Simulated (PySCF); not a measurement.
# C2H4BBrF2: electronic excitations at several levels of theory

Aim: compute the electronic excitations of C2H4BBrF2 (`FB(F)CCBr`) at several levels, and see how far they spread and what each costs.

Computed with PySCF 2.14.0, with density-fitted response routines of our own, on a single molecule in the gas phase. Atoms are numbered from 0 throughout.

### 1 The molecule as given

10 atoms, charge 0, multiplicity 1; geometry from: GFN2-xTB. The atoms were then displaced at random by about 0.01 Å, so the start is not that level's minimum.

Bonds of the start (Å): F0–B1 1.33, B1–F2 1.30, B1–C3 1.55, C3–C4 1.55, C4–Br5 1.96, C3–H6 1.10, C3–H7 1.10, C4–H8 1.07, C4–H9 1.07.

### 2 Relaxing the molecule at PBE0-D3(BJ)/def2-SVP

Job settings and geometry (Å):

```
{"job": {"xc": "PBE0", "basis": "def2-SVP", "d3": "d3bj", "grid": 1, "shake": 0.01, "kind": "geom"}, "charge": 0, "multiplicity": 1}
F      1.858310    -0.370210    -1.179870
B      1.501280     0.213320    -0.043450
F      2.495470     0.733550     0.613080
C      0.054890     0.274850     0.498130
C     -0.991790    -0.388700    -0.437950
Br    -2.801270    -0.275240     0.307610
H     -0.010110    -0.207320     1.486050
H     -0.245110     1.321310     0.671330
H     -0.780840    -1.435260    -0.550880
H     -1.030400     0.112770    -1.385110
```

Command:

```sh
$ OMP_NUM_THREADS=1 python probes_run.py task.json out
```

This one command runs all jobs of the session in turn.

Output:

```text
step   0  E = -2876.29415232  max force = 0.032677
step   1  E = -2876.29587670  max force = 0.010547
step   2  E = -2876.29658687  max force = 0.007975
step   3  E = -2876.29725479  max force = 0.003975
step   4  E = -2876.29732930  max force = 0.001125
step   5  E = -2876.29734395  max force = 0.000341
optimisation converged
```

Run time: 41 s. Hardware: 1 thread of Arm Neoverse V1, shared host; peak memory 0.51 GiB.

Step by step:

```tsv
step	energy from step 0 (eV)	largest force component (eV/Å)
0	0.0000	1.6803
1	-0.0469	0.5423
2	-0.0662	0.4101
3	-0.0844	0.2044
4	-0.0865	0.0578
5	-0.0868	0.0175
```

Close pairs (by a distance rule), those that changed most:

```tsv
bond	before (Å)	after (Å)	change (Å)
C3–C4	1.553	1.511	-0.042
C4–H9	1.072	1.098	+0.025
C4–H8	1.074	1.098	+0.024
B1–C3	1.546	1.567	+0.021
B1–F2	1.300	1.319	+0.019
C4–Br5	1.960	1.948	-0.012
F0–B1	1.326	1.321	-0.005
C3–H7	1.102	1.105	+0.003
```

The end geometry stands in the next job.

```tsv
at the end point	value
point group (found at 0.08 Å tolerance)	C1
rotational constants (GHz, main isotopes)	8.190, 0.687, 0.639
dipole moment (D)	0.52
```

### 3 Ultraviolet spectrum: B3LYP/def2-SVPD

Job settings and geometry (Å):

```
{"job": {"kind": "uv", "xc": "B3LYP", "basis": "def2-SVPD", "ip": true}, "charge": 0, "multiplicity": 1}
F      1.327144    -0.232929    -1.742542
B      1.414258     0.261707    -0.520812
F      2.591828     0.735325    -0.160705
C      0.192714     0.304132     0.459564
C     -1.030889    -0.435391    -0.028819
Br    -2.518909    -0.307171     1.222558
H      0.521310    -0.077503     1.440937
H     -0.040533     1.369872     0.638172
H     -0.844091    -1.509891    -0.154690
H     -1.405389    -0.036766    -0.980331
```

Level: TDDFT B3LYP/def2-SVPD, vertical, gas phase, core orbitals frozen in the response.

Output:

```text
coarse grid: 43360 points
cycle   1  E = -2876.8898681622  dE = -5.618e-01  |g| = 6.269e-01  |ddm| = 4.317e+00
cycle   2  E = -2876.8224665546  dE =  6.740e-02  |g| = 9.231e-01  |ddm| = 1.427e+00
cycle   3  E = -2876.9586919267  dE = -1.362e-01  |g| = 7.445e-02  |ddm| = 6.940e-01
cycle   4  E = -2876.9596907545  dE = -9.988e-04  |g| = 2.418e-02  |ddm| = 9.921e-02
cycle   5  E = -2876.9598247590  dE = -1.340e-04  |g| = 5.495e-03  |ddm| = 3.455e-02
cycle   6  E = -2876.9598317141  dE = -6.955e-06  |g| = 2.735e-03  |ddm| = 1.114e-02
final grid: 91400 points
cycle   7  E = -2876.9597800632  dE =  2.818e-06  |g| = 4.309e-03  |ddm| = 1.023e-02
cycle   8  E = -2876.9597721961  dE =  7.867e-06  |g| = 6.994e-03  |ddm| = 1.417e-02
cycle   9  E = -2876.9597848188  dE = -1.262e-05  |g| = 2.549e-04  |ddm| = 8.789e-03
cycle  10  E = -2876.9597848315  dE = -1.274e-08  |g| = 4.246e-05  |ddm| = 2.877e-04
cycle  11  E = -2876.9597848318  dE = -3.160e-10  |g| = 6.007e-06  |ddm| = 4.258e-05
converged SCF energy = -2876.9597848318

Static polarisability (au): isotropic 61.155, principal 49.855 55.975 77.636

Singlet excitations
state   eV       nm        f      main configurations
  1   5.9852    207.2   0.00030   H->L 0.90
  2   6.0285    205.7   0.00038   H-1->L 0.91
  3   6.6985    185.1   0.00049   H-1->L+1 0.93
  4   6.7201    184.5   0.00616   H->L+1 0.91
  5   6.9448    178.5   0.01963   H->L+2 0.88
  6   6.9987    177.2   0.04082   H-1->L+2 0.89
  7   7.7082    160.8   0.02324   H->L+3 0.94
  8   7.7552    159.9   0.02928   H-1->L+3 0.93
  9   8.0055    154.9   0.02982   H->L+5 0.42, H->L+4 0.30, H-1->L+5 0.12
 10   8.0115    154.8   0.01895   H-1->L+5 0.36, H->L+5 0.26, H-1->L+4 0.19

Triplet excitations (Tamm-Dancoff, eV): 5.3986 5.4361 6.5911 6.6639
Vertical ionisation energy (delta-SCF) = 10.5412 eV
```

Wall time 2 min (1 thread of Arm Neoverse V1, shared host); peak memory 0.87 GiB.

Frontier orbitals and where they lie:

```tsv
orbital	eV	atoms
HOMO−3	-10.73	C3 31 %, C4 21 %, H6 13 %
HOMO−2	-9.74	Br5 29 %, C3 22 %, C4 15 %
HOMO−1	-7.85	Br5 83 %, C4 8 %, C3 5 %
HOMO	-7.82	Br5 83 %, C4 11 %
LUMO	-0.69	Br5 44 %, C4 19 %, B1 13 %
LUMO+1	-0.38	B1 38 %, F0 15 %, C3 14 %
LUMO+2	-0.07	B1 42 %, Br5 19 %, C4 12 %
```

With each of the 10 states as a Gaussian band of 0.4 eV half-width at 1/e, the curve within the window shown has maxima at 177 nm (ε 2,700), 158 nm (ε 3,700) L/(mol cm). Beyond the last state computed it falls off for lack of states. The curve at chosen wavelengths:

nm, ε (L/mol/cm) and a bar:
```
      149       1378 ############
      152       2482 #####################
      155       3387 ############################
      159       3588 ##############################
      162       3045 #########################
      165       2391 ####################
      168       2060 #################
      172       2266 ###################
      175       2576 ######################
      178       2671 ######################
      181       2427 ####################
      185       1743 ###############
      188       1185 ##########
      191        730 ######
      194        416 ###
      198        184 ##
      201        101 #
      204         61 
      207         42 
      211         29 
      214         22 
      217         16 
      220         11 
      224          7 
      227          4 
      230          2
```

Further results of this job:

```tsv
property	computed
dipole moment (D)	0.50
polarisability (Å³)	9.06
HOMO–LUMO gap (eV)	7.13
−ε(HOMO) (eV)	7.82
```

### 4 Ultraviolet spectrum: PBE0/def2-SVPD

The job, as its differences from that of step 3:

```diff
@@ -1,2 +1,2 @@
-{"job": {"kind": "uv", "xc": "B3LYP", "basis": "def2-SVPD", "ip": true}, "charge": 0, "multiplicity": 1}
+{"job": {"kind": "uv", "xc": "PBE0", "basis": "def2-SVPD", "ip": true}, "charge": 0, "multiplicity": 1}
 F      1.327144    -0.232929    -1.742542
```

Level: TDDFT PBE0/def2-SVPD, vertical, gas phase, core orbitals frozen in the response.

Output:

```text
coarse grid: 43360 points
cycle   1  E = -2876.2507570615  dE = -5.502e-01  |g| = 5.745e-01  |ddm| = 4.285e+00
cycle   2  E = -2876.2103024984  dE =  4.045e-02  |g| = 7.851e-01  |ddm| = 1.296e+00
cycle   3  E = -2876.3096911520  dE = -9.939e-02  |g| = 6.021e-02  |ddm| = 5.985e-01
cycle   4  E = -2876.3103265264  dE = -6.354e-04  |g| = 2.062e-02  |ddm| = 7.858e-02
cycle   5  E = -2876.3104262496  dE = -9.972e-05  |g| = 4.824e-03  |ddm| = 3.082e-02
cycle   6  E = -2876.3104320072  dE = -5.758e-06  |g| = 2.119e-03  |ddm| = 1.030e-02
final grid: 91400 points
cycle   7  E = -2876.3104041256  dE =  1.195e-06  |g| = 3.054e-03  |ddm| = 8.397e-03
cycle   8  E = -2876.3104012066  dE =  2.919e-06  |g| = 4.563e-03  |ddm| = 9.981e-03
cycle   9  E = -2876.3104064590  dE = -5.252e-06  |g| = 1.728e-04  |ddm| = 6.022e-03
cycle  10  E = -2876.3104064648  dE = -5.850e-09  |g| = 2.762e-05  |ddm| = 1.843e-04
cycle  11  E = -2876.3104064650  dE = -1.446e-10  |g| = 4.392e-06  |ddm| = 2.926e-05
converged SCF energy = -2876.3104064650

Static polarisability (au): isotropic 60.406, principal 49.261 55.308 76.650

Singlet excitations
state   eV       nm        f      main configurations
  1   6.1320    202.2   0.00022   H->L 0.88
  2   6.1874    200.4   0.00040   H-1->L 0.89
  3   7.0296    176.4   0.00047   H-1->L+1 0.91
  4   7.0603    175.6   0.00609   H->L+1 0.89
  5   7.2743    170.4   0.02548   H->L+2 0.82
  6   7.3370    169.0   0.04559   H-1->L+2 0.84
  7   8.0289    154.4   0.02325   H->L+3 0.90
  8   8.0773    153.5   0.03388   H-1->L+3 0.87
  9   8.2711    149.9   0.06106   H->L+5 0.37, H-2->L 0.29, H-2->L+1 0.13
 10   8.3046    149.3   0.02374   H->L+5 0.32, H->L+4 0.25, H-1->L+5 0.23

Triplet excitations (Tamm-Dancoff, eV): 5.4799 5.5243 6.8605 6.9954
Vertical ionisation energy (delta-SCF) = 10.5552 eV
```

Wall time 2.1 min (1 thread of Arm Neoverse V1, shared host); peak memory 0.87 GiB.

In short: HOMO -8.09 eV, LUMO -0.43 eV; lowest singlet 6.13 eV.

### 5 TDDFT and polarisability: BHandHLYP/def2-SVPD

The job, as its differences from that of step 4:

```diff
@@ -1,2 +1,2 @@
-{"job": {"kind": "uv", "xc": "PBE0", "basis": "def2-SVPD", "ip": true}, "charge": 0, "multiplicity": 1}
+{"job": {"kind": "uv", "xc": "BHandHLYP", "basis": "def2-SVPD", "ip": true}, "charge": 0, "multiplicity": 1}
 F      1.327144    -0.232929    -1.742542
```

With the program's defaults for keys left out, this is: TDDFT BHandHLYP/def2-SVPD, vertical, gas phase, core orbitals frozen in the response.

Output:

```text
coarse grid: 43360 points
cycle   1  E = -2876.7081716452  dE = -4.601e-01  |g| = 6.060e-01  |ddm| = 4.109e+00
cycle   2  E = -2876.7134096417  dE = -5.238e-03  |g| = 6.409e-01  |ddm| = 1.332e+00
cycle   3  E = -2876.7812681464  dE = -6.786e-02  |g| = 4.602e-02  |ddm| = 5.451e-01
cycle   4  E = -2876.7816705044  dE = -4.024e-04  |g| = 1.756e-02  |ddm| = 8.487e-02
cycle   5  E = -2876.7817434350  dE = -7.293e-05  |g| = 4.464e-03  |ddm| = 2.881e-02
cycle   6  E = -2876.7817488584  dE = -5.423e-06  |g| = 9.982e-04  |ddm| = 7.684e-03
final grid: 91400 points
cycle   7  E = -2876.7817174719  dE = -8.121e-08  |g| = 9.905e-04  |ddm| = 3.674e-03
cycle   8  E = -2876.7817174213  dE =  5.067e-08  |g| = 1.126e-03  |ddm| = 2.565e-03
cycle   9  E = -2876.7817177058  dE = -2.846e-07  |g| = 4.167e-05  |ddm| = 1.330e-03
cycle  10  E = -2876.7817177063  dE = -4.866e-10  |g| = 1.877e-05  |ddm| = 8.206e-05
converged SCF energy = -2876.7817177063

Static polarisability (au): isotropic 58.474, principal 48.011 53.531 73.880

Singlet excitations
state   eV       nm        f      main configurations
  1   6.3812    194.3   0.00016   H->L 0.52, H->L+1 0.35
  2   6.4387    192.6   0.00031   H-1->L 0.53, H-1->L+1 0.34
  3   7.7569    159.8   0.04899   H->L+1 0.36, H->L+3 0.28, H->L 0.27
  4   7.8110    158.7   0.06229   H-1->L+1 0.38, H-1->L+3 0.26, H-1->L 0.25
  5   8.1958    151.3   0.00429   H-1->L+2 0.79
  6   8.3676    148.2   0.00756   H->L+2 0.90
  7   8.5225    145.5   0.00864   H->L+3 0.64, H->L 0.13, H->L+1 0.11
  8   8.5605    144.8   0.02619   H-1->L+3 0.61, H-1->L+1 0.11, H-1->L 0.11
  9   8.6847    142.8   0.06332   H->L+4 0.75, H-2->L 0.08
 10   8.7024    142.5   0.02043   H-1->L+4 0.58, H->L+5 0.27

Triplet excitations (Tamm-Dancoff, eV): 5.7188 5.7636 7.4100 7.5586
Vertical ionisation energy (delta-SCF) = 10.5500 eV
```

It took 2.2 min on 1 thread of Arm Neoverse V1, shared host; peak memory 0.83 GiB.

This run: HOMO -9.24 eV, LUMO 0.30 eV; lowest singlet 6.38 eV.

### 6 Ultraviolet spectrum: CAM-B3LYP/def2-SVPD

The job, as its differences from that of step 5:

```diff
@@ -1,2 +1,2 @@
-{"job": {"kind": "uv", "xc": "BHandHLYP", "basis": "def2-SVPD", "ip": true}, "charge": 0, "multiplicity": 1}
+{"job": {"kind": "uv", "xc": "CAM-B3LYP", "basis": "def2-SVPD", "ip": true}, "charge": 0, "multiplicity": 1}
 F      1.327144    -0.232929    -1.742542
```

Level: TDDFT CAM-B3LYP/def2-SVPD, vertical, gas phase, core orbitals frozen in the response.

Output:

```text
coarse grid: 43360 points
cycle   1  E = -2876.8668123170  dE = -4.478e-01  |g| = 6.354e-01  |ddm| = 4.132e+00
cycle   2  E = -2876.8522346967  dE =  1.458e-02  |g| = 7.671e-01  |ddm| = 1.396e+00
cycle   3  E = -2876.9459047377  dE = -9.367e-02  |g| = 5.371e-02  |ddm| = 5.897e-01
cycle   4  E = -2876.9464153170  dE = -5.106e-04  |g| = 1.810e-02  |ddm| = 9.275e-02
cycle   5  E = -2876.9464928813  dE = -7.756e-05  |g| = 5.568e-03  |ddm| = 3.139e-02
cycle   6  E = -2876.9465007869  dE = -7.906e-06  |g| = 8.759e-04  |ddm| = 9.311e-03
final grid: 91400 points
cycle   7  E = -2876.9464469360  dE = -1.736e-07  |g| = 8.689e-04  |ddm| = 3.232e-03
cycle   8  E = -2876.9464468904  dE =  4.556e-08  |g| = 1.079e-03  |ddm| = 1.608e-03
cycle   9  E = -2876.9464470733  dE = -1.828e-07  |g| = 6.966e-05  |ddm| = 7.661e-04
cycle  10  E = -2876.9464470746  dE = -1.319e-09  |g| = 2.208e-05  |ddm| = 1.300e-04
cycle  11  E = -2876.9464470748  dE = -2.497e-10  |g| = 8.771e-06  |ddm| = 7.630e-05
converged SCF energy = -2876.9464470748

Static polarisability (au): isotropic 60.104, principal 49.239 55.148 75.925

Singlet excitations
state   eV       nm        f      main configurations
  1   6.1484    201.7   0.00025   H->L 0.57, H->L+1 0.31
  2   6.2058    199.8   0.00046   H-1->L 0.59, H-1->L+1 0.29
  3   7.5277    164.7   0.05038   H->L+1 0.36, H->L+3 0.33, H->L 0.21
  4   7.5755    163.7   0.06240   H-1->L+1 0.37, H-1->L+3 0.30, H-1->L 0.19
  5   7.9104    156.7   0.00455   H-1->L+2 0.75, H-2->L+2 0.09
  6   8.0878    153.3   0.00653   H->L+2 0.88
  7   8.3434    148.6   0.00298   H->L+3 0.56, H->L+1 0.13, H->L 0.10
  8   8.3754    148.0   0.02003   H-1->L+3 0.52, H-1->L+1 0.12, H-2->L 0.10
  9   8.4516    146.7   0.06023   H->L+4 0.53, H->L+5 0.19, H-2->L 0.12
 10   8.4723    146.3   0.01670   H-1->L+4 0.45, H-1->L+5 0.24, H->L+5 0.17

Triplet excitations (Tamm-Dancoff, eV): 5.5148 5.5607 7.3330 7.3369
Vertical ionisation energy (delta-SCF) = 10.6623 eV
```

Wall time 2.6 min (1 thread of Arm Neoverse V1, shared host); peak memory 0.93 GiB.

This run: HOMO -9.44 eV, LUMO 0.43 eV; lowest singlet 6.15 eV.

### 7 Excited states and response: wB97X-D/def2-SVPD

The job, as its differences from that of step 6:

```diff
@@ -1,2 +1,2 @@
-{"job": {"kind": "uv", "xc": "CAM-B3LYP", "basis": "def2-SVPD", "ip": true}, "charge": 0, "multiplicity": 1}
+{"job": {"kind": "uv", "xc": "wB97X-D", "basis": "def2-SVPD", "ip": true}, "charge": 0, "multiplicity": 1}
 F      1.327144    -0.232929    -1.742542
```

Method: TDDFT wB97X-D/def2-SVPD, vertical, gas phase, core orbitals frozen in the response.

Output:

```text
coarse grid: 43360 points
cycle   1  E = -2876.8091722616  dE = -4.264e-01  |g| = 6.527e-01  |ddm| = 4.112e+00
cycle   2  E = -2876.8143968690  dE = -5.225e-03  |g| = 7.141e-01  |ddm| = 1.381e+00
cycle   3  E = -2876.8963432368  dE = -8.195e-02  |g| = 4.770e-02  |ddm| = 5.547e-01
cycle   4  E = -2876.8968298215  dE = -4.866e-04  |g| = 1.639e-02  |ddm| = 8.905e-02
cycle   5  E = -2876.8969054288  dE = -7.561e-05  |g| = 5.135e-03  |ddm| = 3.368e-02
cycle   6  E = -2876.8969126666  dE = -7.238e-06  |g| = 1.082e-03  |ddm| = 9.944e-03
final grid: 91400 points
cycle   7  E = -2876.8966957196  dE = -1.001e-06  |g| = 1.019e-03  |ddm| = 9.123e-03
cycle   8  E = -2876.8966957563  dE = -3.669e-08  |g| = 1.057e-03  |ddm| = 2.329e-03
cycle   9  E = -2876.8966959603  dE = -2.040e-07  |g| = 9.076e-05  |ddm| = 9.929e-04
cycle  10  E = -2876.8966959638  dE = -3.479e-09  |g| = 5.339e-05  |ddm| = 2.715e-04
cycle  11  E = -2876.8966959647  dE = -9.231e-10  |g| = 1.141e-05  |ddm| = 1.306e-04
converged SCF energy = -2876.8966959647

Static polarisability (au): isotropic 60.024, principal 49.219 55.065 75.788

Singlet excitations
state   eV       nm        f      main configurations
  1   6.2183    199.4   0.00026   H->L 0.77, H->L+1 0.14
  2   6.2792    197.5   0.00060   H-1->L 0.78, H-1->L+1 0.13
  3   7.8007    158.9   0.06970   H->L+3 0.43, H->L+1 0.39
  4   7.8583    157.8   0.07722   H-1->L+3 0.40, H-1->L+1 0.38
  5   8.1119    152.8   0.00836   H-1->L+2 0.70, H-2->L+2 0.12
  6   8.3158    149.1   0.00360   H->L+2 0.88
  7   8.6455    143.4   0.13998   H-2->L 0.34, H->L+5 0.23, H->L+4 0.09
  8   8.6659    143.1   0.01757   H->L+4 0.33, H-1->L+5 0.24, H->L+3 0.20
  9   8.6769    142.9   0.00400   H->L+5 0.49, H-1->L+4 0.23, H-1->L+3 0.17
 10   8.7562    141.6   0.01701   H->L+3 0.23, H->L+6 0.17, H-1->L+5 0.14

Triplet excitations (Tamm-Dancoff, eV): 5.6020 5.6449 7.4416 7.6396
Vertical ionisation energy (delta-SCF) = 10.6168 eV
```

It took 2.6 min on 1 thread of Arm Neoverse V1, shared host; peak memory 0.91 GiB.

Key values: HOMO -9.99 eV, LUMO 1.27 eV; lowest singlet 6.22 eV.

### 8 Excited states and response: LC-wPBE/def2-SVPD

The job, as its differences from that of step 7:

```diff
@@ -1,2 +1,2 @@
-{"job": {"kind": "uv", "xc": "wB97X-D", "basis": "def2-SVPD", "ip": true}, "charge": 0, "multiplicity": 1}
+{"job": {"kind": "uv", "xc": "LC-wPBE", "basis": "def2-SVPD", "ip": true}, "charge": 0, "multiplicity": 1}
 F      1.327144    -0.232929    -1.742542
```

Method: TDDFT LC-wPBE/def2-SVPD, vertical, gas phase, core orbitals frozen in the response.

Output:

```text
coarse grid: 43360 points
cycle   1  E = -2876.2955826786  dE = -3.394e-01  |g| = 6.863e-01  |ddm| = 4.042e+00
cycle   2  E = -2876.3203482869  dE = -2.477e-02  |g| = 6.925e-01  |ddm| = 1.450e+00
cycle   3  E = -2876.3978276717  dE = -7.748e-02  |g| = 5.709e-02  |ddm| = 5.582e-01
cycle   4  E = -2876.3985781553  dE = -7.505e-04  |g| = 1.977e-02  |ddm| = 1.161e-01
cycle   5  E = -2876.3986977646  dE = -1.196e-04  |g| = 6.688e-03  |ddm| = 4.527e-02
cycle   6  E = -2876.3987112477  dE = -1.348e-05  |g| = 1.676e-03  |ddm| = 1.475e-02
cycle   7  E = -2876.3987126514  dE = -1.404e-06  |g| = 7.138e-04  |ddm| = 6.467e-03
final grid: 91400 points
cycle   8  E = -2876.3984557589  dE = -1.601e-07  |g| = 5.237e-04  |ddm| = 3.062e-03
cycle   9  E = -2876.3984558647  dE = -1.057e-07  |g| = 4.852e-04  |ddm| = 1.011e-03
cycle  10  E = -2876.3984558951  dE = -3.046e-08  |g| = 6.180e-05  |ddm| = 3.588e-04
cycle  11  E = -2876.3984558966  dE = -1.504e-09  |g| = 3.144e-05  |ddm| = 1.248e-04
cycle  12  E = -2876.3984558972  dE = -5.093e-10  |g| = 4.947e-06  |ddm| = 1.179e-04
converged SCF energy = -2876.3984558972

Static polarisability (au): isotropic 58.851, principal 48.324 54.138 74.092

Singlet excitations
state   eV       nm        f      main configurations
  1   6.3520    195.2   0.00007   H->L 0.40, H->L+1 0.37
  2   6.4210    193.1   0.00023   H-1->L 0.41, H-1->L+1 0.35
  3   8.2242    150.8   0.08104   H->L+3 0.42, H->L+1 0.23, H->L+5 0.13
  4   8.2944    149.5   0.09167   H-1->L+3 0.38, H-1->L+1 0.25, H-1->L+5 0.15
  5   8.5497    145.0   0.01613   H-2->L+2 0.47, H-1->L+2 0.25, H-5->L+2 0.13
  6   9.0620    136.8   0.20578   H->L+4 0.43, H-2->L 0.27
  7   9.1226    135.9   0.01471   H->L+5 0.36, H-1->L+4 0.33, H->L+3 0.17
  8   9.1406    135.6   0.00592   H->L+4 0.36, H-1->L+3 0.23, H-1->L+5 0.19
  9   9.2283    134.4   0.00419   H-1->L+4 0.58, H->L+5 0.19
 10   9.2726    133.7   0.01154   H->L 0.18, H->L+3 0.13, H-1->L+5 0.12

Triplet excitations (Tamm-Dancoff, eV): 5.6375 5.6870 7.4542 7.7122
Vertical ionisation energy (delta-SCF) = 10.6858 eV
```

Wall time 99 s (1 thread of Arm Neoverse V1, shared host); peak memory 0.83 GiB.

In short: HOMO -10.85 eV, LUMO 1.49 eV; lowest singlet 6.35 eV.

### 9 Excited states and response: PBE0/6-31G*

The job, as its differences from that of step 8:

```diff
@@ -1,2 +1,2 @@
-{"job": {"kind": "uv", "xc": "LC-wPBE", "basis": "def2-SVPD", "ip": true}, "charge": 0, "multiplicity": 1}
+{"job": {"kind": "uv", "xc": "PBE0", "basis": "6-31G*"}, "charge": 0, "multiplicity": 1}
 F      1.327144    -0.232929    -1.742542
```

Level: TDDFT PBE0/6-31G*, vertical, gas phase, core orbitals frozen in the response.

Output:

```text
coarse grid: 43360 points
cycle   1  E = -2876.4403360755  dE = -4.942e-01  |g| = 6.487e-01  |ddm| = 2.970e+00
cycle   2  E = -2876.3938870990  dE =  4.645e-02  |g| = 8.671e-01  |ddm| = 9.850e-01
cycle   3  E = -2876.5135593251  dE = -1.197e-01  |g| = 5.985e-02  |ddm| = 5.487e-01
cycle   4  E = -2876.5142675219  dE = -7.082e-04  |g| = 2.107e-02  |ddm| = 6.589e-02
cycle   5  E = -2876.5143734564  dE = -1.059e-04  |g| = 4.117e-03  |ddm| = 2.260e-02
cycle   6  E = -2876.5143777678  dE = -4.311e-06  |g| = 2.237e-03  |ddm| = 8.211e-03
final grid: 91400 points
cycle   7  E = -2876.5143406519  dE =  1.116e-06  |g| = 3.081e-03  |ddm| = 5.334e-03
cycle   8  E = -2876.5143381514  dE =  2.501e-06  |g| = 4.402e-03  |ddm| = 7.260e-03
cycle   9  E = -2876.5143429410  dE = -4.790e-06  |g| = 1.840e-04  |ddm| = 4.266e-03
cycle  10  E = -2876.5143429471  dE = -6.034e-09  |g| = 2.591e-05  |ddm| = 1.463e-04
cycle  11  E = -2876.5143429472  dE = -1.096e-10  |g| = 3.519e-06  |ddm| = 1.963e-05
converged SCF energy = -2876.5143429472

Static polarisability (au): isotropic 46.601, principal 35.908 41.223 62.673

Singlet excitations
state   eV       nm        f      main configurations
  1   6.3403    195.5   0.00044   H->L 0.95
  2   6.3786    194.4   0.00049   H-1->L 0.95
  3   7.4002    167.5   0.00110   H-1->L+1 0.94
  4   7.4594    166.2   0.00315   H->L+1 0.94
  5   8.5663    144.7   0.04027   H-2->L+1 0.58, H-2->L 0.36
  6   8.8744    139.7   0.20207   H-2->L 0.54, H-2->L+1 0.34
  7   9.2592    133.9   0.00259   H->L+2 0.94
  8   9.3363    132.8   0.01320   H-3->L 0.72, H-1->L+2 0.23
  9   9.3515    132.6   0.08659   H-1->L+2 0.68, H-3->L 0.22
 10   9.8510    125.9   0.00171   H-4->L+1 0.34, H-3->L+1 0.24, H-4->L 0.23

Triplet excitations (Tamm-Dancoff, eV): 5.5982 5.6324 7.1797 7.3204
```

Run time: 14 s. Hardware: 1 thread of Arm Neoverse V1, shared host; peak memory 0.57 GiB.

In short: HOMO -7.90 eV, LUMO 0.08 eV; lowest singlet 6.34 eV.

(Continued in part 2 of 2.)
